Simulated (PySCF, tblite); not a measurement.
**C₄H₅ClGe₂O: geometry, infrared bands and NMR shifts**

What infrared bands and NMR shifts should C₄H₅ClGe₂O (`C#[C][Ge]([Cl])([C]#C)[O][GeH3]`) show?

Programs: tblite 0.8.0 and PySCF 2.14.0, with density-fitted response routines of our own. Each step states its level of theory. These are calculated values for one molecule in the gas phase, unless marked as measured. Atoms count from 0, in the outputs and in this text.

## 1. The starting structure

13 atoms, charge 0, multiplicity 1; geometry from: force field or distance geometry start.

Bonds of the start (Å): C0–C1 1.21, C1–Ge2 1.90, Ge2–Cl3 2.18, Ge2–C4 1.89, C4–C5 1.22, Ge2–O6 1.78, O6–Ge7 1.77, C0–H8 1.04, C5–H9 1.06, Ge7–H10 1.55, Ge7–H11 1.55, Ge7–H12 1.53.

## 2. Geometry optimisation with GFN2-xTB

What the job is given:

```
{"job": {"kind": "relax", "xc": "GFN2-xTB", "basis": "xTB"}, "charge": 0, "multiplicity": 1}
C      1.058400     3.011400    -0.102000
C      0.766700     1.844900    -0.262000
Ge     0.336100     0.011900    -0.505200
Cl    -0.822900    -0.231600    -2.330600
C      1.964500    -0.927400    -0.646200
C      3.007600    -1.548000    -0.751900
O     -0.640600    -0.516400     0.882300
Ge    -2.334700    -0.831600     0.475000
H      1.289400     4.015700     0.022200
H      3.910200    -2.102700    -0.823600
H     -2.939600     0.446800    -0.152500
H     -3.090300    -1.152200     1.794000
H     -2.509100    -2.020300    -0.478600
```

Launch:

```
> OMP_NUM_THREADS=1 python probes_run.py task.json out
```

One launch serves the whole session: the jobs run in the order shown.

Standard output:

```text
step      E/eV     max force
  0    -639.45961    2.120
  1    -639.39831    4.671
  2    -639.55496    0.663
  3    -639.58307    0.639
  4    -639.61682    0.938
  5    -639.61708    1.287
  6    -639.63516    0.309
  7    -639.64421    0.262
  8    -639.65325    0.436
  9    -639.66135    0.327
 10    -639.67088    0.276
 11    -639.67903    0.229
 12    -639.68646    0.231
 13    -639.69344    0.264
 14    -639.70099    0.265
 15    -639.71005    0.306
 16    -639.71887    0.339
 17    -639.72590    0.319
 18    -639.73201    0.219
 19    -639.73710    0.244
 20    -639.74124    0.249
 21    -639.74504    0.175
 22    -639.74826    0.155
 23    -639.75142    0.203
 24    -639.75510    0.214
 25    -639.75958    0.178
 26    -639.76419    0.172
 27    -639.76733    0.147
 28    -639.76921    0.102
 29    -639.77070    0.144
 30    -639.77255    0.199
 31    -639.77510    0.226
 32    -639.77782    0.194
 33    -639.77982    0.104
 34    -639.78093    0.082
 35    -639.78161    0.086
 36    -639.78242    0.110
 37    -639.78370    0.150
 38    -639.78566    0.161
 39    -639.78797    0.160
 40    -639.79004    0.138
 41    -639.79191    0.124
 42    -639.79326    0.096
 43    -639.79409    0.074
 44    -639.79463    0.067
 45    -639.79521    0.090
 46    -639.79618    0.108
 47    -639.79819    0.096
 48    -639.79930    0.110
 49    -639.79962    0.037
 50    -639.79991    0.048
 51    -639.80020    0.044
 52    -639.80046    0.038
 53    -639.80066    0.050
 54    -639.80084    0.057
 55    -639.80099    0.046
 56    -639.80111    0.023
 57    -639.80115    0.017
 58    -639.80117    0.013
 59    -639.80119    0.014
 60    -639.80122    0.020
 61    -639.80126    0.023
 62    -639.80130    0.023
 63    -639.80133    0.013
 64    -639.80135    0.011
 65    -639.80136    0.010
 66    -639.80137    0.014
 67    -639.80140    0.020
 68    -639.80143    0.020
 69    -639.80146    0.012
 70    -639.80147    0.008
```

Relaxation path: (not every step is listed) (the energy doesn't fall at every step)

| step | energy from step 0 (eV) | largest force (eV/Å) |
| --- | --- | --- |
| 0 | 0.0000 | 2.1195 |
| 1 | 0.0613 | 4.6706 |
| 2 | -0.0954 | 0.6634 |
| 3 | -0.1235 | 0.6391 |
| 4 | -0.1572 | 0.9378 |
| 5 | -0.1575 | 1.2865 |
| 6 | -0.1756 | 0.3086 |
| 7 | -0.1846 | 0.2620 |
| 8 | -0.1936 | 0.4359 |
| 13 | -0.2338 | 0.2637 |
| 18 | -0.2724 | 0.2188 |
| 23 | -0.2918 | 0.2030 |
| 28 | -0.3096 | 0.1017 |
| 33 | -0.3202 | 0.1042 |
| 38 | -0.3261 | 0.1608 |
| 43 | -0.3345 | 0.0736 |
| 48 | -0.3397 | 0.1104 |
| 53 | -0.3410 | 0.0503 |
| 58 | -0.3416 | 0.0128 |
| 63 | -0.3417 | 0.0133 |
| 65 | -0.3418 | 0.0104 |
| 66 | -0.3418 | 0.0136 |
| 67 | -0.3418 | 0.0199 |
| 68 | -0.3418 | 0.0201 |
| 69 | -0.3419 | 0.0121 |
| 70 | -0.3419 | 0.0084 |

Distances of close pairs at the start and the end, largest changes first:

| bond | before (Å) | after (Å) | change (Å) |
| --- | --- | --- | --- |
| Ge2–Cl3 | 2.176 | 2.090 | -0.085 |
| Ge7–H11 | 1.554 | 1.497 | -0.057 |
| Ge7–H10 | 1.547 | 1.503 | -0.045 |
| O6–Ge7 | 1.771 | 1.732 | -0.039 |
| Ge2–O6 | 1.777 | 1.741 | -0.037 |
| Ge7–H12 | 1.534 | 1.501 | -0.033 |
| Ge2–C4 | 1.885 | 1.912 | +0.027 |
| C4–C5 | 1.218 | 1.202 | -0.016 |

The next job starts from the end point, and lists it.

## 3. Harmonic vibrations with GFN2-xTB

What the job is given:

```
{"job": {"kind": "ir", "xc": "GFN2-xTB", "basis": "xTB"}, "charge": 0, "multiplicity": 1}
C      0.988844     3.072674    -0.023803
C      0.784078     1.942554    -0.378502
Ge     0.413851     0.142975    -0.913142
Cl    -0.303952     0.088465    -2.875711
C      1.953217    -0.971952    -0.704223
C      2.907708    -1.688812    -0.563463
O     -0.780444    -0.491163     0.182798
Ge    -2.424666    -0.884442     0.558230
H      1.176030     4.063675     0.281436
H      3.749144    -2.310902    -0.440122
H     -3.305552     0.261629     0.148197
H     -2.390664    -1.086582     2.041133
H     -2.771985    -2.137632    -0.191804
```

Standard output:

```text
mode    cm-1     km/mol
  1      -6.5      1.59
  2      28.9      0.71
  3      41.3      1.23
  4      67.2      0.06
  5      80.1      0.67
  6      84.4      0.03
  7     131.0      6.06
  8     170.8      7.78
  9     243.3     16.77
 10     260.8     14.65
 11     273.1     27.28
 12     297.0     47.88
 13     318.7     28.80
 14     375.2     77.48
 15     472.9     41.00
 16     515.1     66.17
 17     582.5     91.98
 18     596.5     96.72
 19     670.2    580.26
 20     670.8    117.05
 21     672.3     34.76
 22     674.9    123.55
 23     677.8    132.37
 24     793.2    167.07
 25     799.3     87.70
 26     809.5    121.98
 27    1925.7     78.42
 28    2002.4    473.35
 29    2033.0    476.20
 30    2184.1     16.51
 31    2185.3     36.47
 32    3339.0      2.08
 33    3339.4      3.16
```

Which atoms move in the most intense modes:

| cm⁻¹ | km/mol | atoms |
| --- | --- | --- |
| 670 | 580.3 | O6 30 %, H8 23 %, H9 19 % |
| 671 | 117.0 | H9 52 %, H8 24 %, C5 10 % |
| 675 | 123.5 | H8 47 %, H9 33 % |
| 678 | 132.4 | H9 27 %, H8 27 %, O6 23 % |
| 793 | 167.1 | H11 57 %, H10 27 %, H12 14 % |
| 810 | 122.0 | H12 42 %, H10 41 %, O6 13 % |
| 2002 | 473.4 | H12 52 %, H10 46 % |
| 2033 | 476.2 | H11 79 %, H12 12 % |

## 4. NMR shieldings: PBE0/pcSseg-1

Same as in step 3 but for these lines:

```diff
@@ -1,2 +1,2 @@
-{"job": {"kind": "ir", "xc": "GFN2-xTB", "basis": "xTB"}, "charge": 0, "multiplicity": 1}
+{"job": {"kind": "nmr", "xc": "PBE0", "basis": "pcSseg-1"}, "charge": 0, "multiplicity": 1}
 C      0.988844     3.072674    -0.023803
```

Level: GIAO PBE0/pcSseg-1 NMR shielding, non-relativistic, gas phase.

Standard output:

```text
coarse grid: 59408 points
cycle   1  E = -4843.1140661683  dE = -2.400e-01  |g| = 1.554e+00  |ddm| = 4.191e+00
cycle   2  E = -4842.7141454322  dE =  3.999e-01  |g| = 2.112e+00  |ddm| = 2.324e+00
cycle   3  E = -4843.3313525830  dE = -6.172e-01  |g| = 4.652e-01  |ddm| = 1.718e+00
cycle   4  E = -4843.3703957600  dE = -3.904e-02  |g| = 9.744e-02  |ddm| = 3.760e-01
cycle   5  E = -4843.3714908874  dE = -1.095e-03  |g| = 2.345e-02  |ddm| = 7.469e-02
cycle   6  E = -4843.3715474621  dE = -5.657e-05  |g| = 1.449e-02  |ddm| = 2.359e-02
cycle   7  E = -4843.3715934688  dE = -4.601e-05  |g| = 5.186e-03  |ddm| = 1.222e-02
cycle   8  E = -4843.3715992524  dE = -5.784e-06  |g| = 7.856e-04  |ddm| = 3.784e-03
final grid: 120728 points
cycle   9  E = -4843.3716214334  dE =  1.027e-07  |g| = 1.128e-03  |ddm| = 1.627e-03
cycle  10  E = -4843.3716207559  dE =  6.775e-07  |g| = 2.040e-03  |ddm| = 1.896e-03
cycle  11  E = -4843.3716216369  dE = -8.810e-07  |g| = 3.312e-04  |ddm| = 1.347e-03
cycle  12  E = -4843.3716216589  dE = -2.198e-08  |g| = 4.580e-05  |ddm| = 2.202e-04
cycle  13  E = -4843.3716216593  dE = -4.457e-10  |g| = 1.245e-05  |ddm| = 3.628e-05
converged SCF energy = -4843.3716216593

GIAO shielding tensors (ppm)
atom      isotropic    diamagn.    paramagn.     s11        s22        s33       span
  0 C       88.766     259.135    -170.369      5.180      7.963    253.155    247.975
  1 C       98.972     269.661    -170.689      0.222      4.036    292.656    292.433
  2 Ge    1380.679    2750.757   -1370.078   1300.946   1381.124   1459.966    159.020
  3 Cl     884.257    1146.705    -262.448    764.736    868.884   1019.151    254.415
  4 C       99.155     268.927    -169.772      0.829      4.091    292.546    291.717
  5 C       88.846     258.975    -170.129      5.208      7.546    253.784    248.576
  6 O      298.743     411.295    -112.552    227.876    301.554    366.799    138.923
  7 Ge    1407.700    2754.689   -1346.989   1291.082   1304.723   1627.296    336.214
  8 H       29.797      32.804      -3.007     24.376     24.471     40.545     16.169
  9 H       29.812      32.674      -2.862     24.394     24.443     40.599     16.205
 10 H       26.474      27.941      -1.468     19.119     23.353     36.949     17.830
 11 H       26.587      28.400      -1.812     19.255     22.523     37.984     18.729
 12 H       26.506      27.707      -1.200     19.124     23.076     37.320     18.196
```

Run time: 1.7 min. Hardware: 1 thread of Intel Xeon at 2.50GHz, shared host; peak memory 0.92 GiB.

The references, computed at this level on geometries of the same kind, shield at (ppm): 1H TMS 31.72, 13C TMS 186.9, 17O H2O 336.1, 73Ge GeMe4 1331, 35Cl HCl 950. Their shielding less the atom's gives the shift. The references are single molecules in the gas phase, so shifts against H2O, NH3, PH3, H3PO4 or CFCl3 are not on the usual liquid scales and can be off by tens of ppm. Atoms listed in one row are averaged.

| atoms | environment | σ (ppm) | δ (ppm) |
| --- | --- | --- | --- |
| C0, C5 | terminal alkyne carbon | 88.8 | 98.1 |
| C1, C4 | alkyne carbon | 99.1 | 87.9 |
| H10, H11, H12 | hydrogen on a germanium bonded to O | 26.52 | 5.19 |
| H8, H9 | hydrogen on a terminal alkyne carbon | 29.80 | 1.91 |
| Ge2 | germanium bonded to 2 C, Cl, O | 1381 | -50 |
| Ge7 | germanium bonded to O, 3 H | 1408 | -77 |
| Cl3 | chlorine bonded to Ge | 884 | 66 |
| O6 | oxygen bonded to 2 Ge | 298.7 | 37.3 |

The run also stored atomic charges by several schemes (e):

| atoms | Mulliken | IAO | Hirshfeld | ESP fit |
| --- | --- | --- | --- | --- |
| C0, C5 | -0.28 | -0.16 | -0.07 | -0.33 |
| C1, C4 | -0.18 | -0.32 | -0.16 | -0.09 |
| Ge2 | 1.55 | 1.20 | 0.51 | 0.49 |
| Cl3 | -0.32 | -0.28 | -0.13 | -0.14 |
| O6 | -0.95 | -0.83 | -0.34 | -0.36 |
| Ge7 | 0.58 | 0.76 | 0.40 | 0.42 |

Mayer bond orders: C0–C1 2.71, C1–Ge2 0.77, Ge2–Cl3 0.96, Ge2–C4 0.78, C4–C5 2.70, Ge2–O6 0.85, O6–Ge7 0.74.

## 5. Outcome

| quantity | value |
| --- | --- |
| strongest single infrared mode (GFN2-xTB) | 670 cm⁻¹, 580 km/mol |
| zero-point energy (GFN2-xTB) | 39.0 kcal/mol |
| 13C shifts against TMS (PBE0/pcSseg-1, means over atoms taken as alike) | 98.1, 87.9 ppm |
| 1H shifts against TMS (PBE0/pcSseg-1, means over atoms taken as alike) | 5.19, 1.91 ppm |
| 73Ge shifts against GeMe4 (PBE0/pcSseg-1) | -50, -77 ppm |
| 35Cl shifts against HCl (PBE0/pcSseg-1) | 66 ppm |
| 17O shifts against H2O (PBE0/pcSseg-1) | 37.3 ppm |

In words: Relaxing lowered the energy by 0.342 eV in 70 steps; the close pair that moved most is Ge2–Cl3, from 2.176 to 2.090 Å. The lowest mode is slightly imaginary (6i cm⁻¹), a soft motion within the noise of the Hessian, so the minimum is not strictly shown. GFN2-xTB is a fitted tight-binding method: band positions and strengths are rough. Its intensities can rank the bands wrongly. At PBE0/pcSseg-1: Shielding is most anisotropic at Ge7 (span 336 ppm, paramagnetic term -1347 ppm). Spin-orbit coupling is left out, which matters for shieldings and couplings at and beside the heavy atoms.
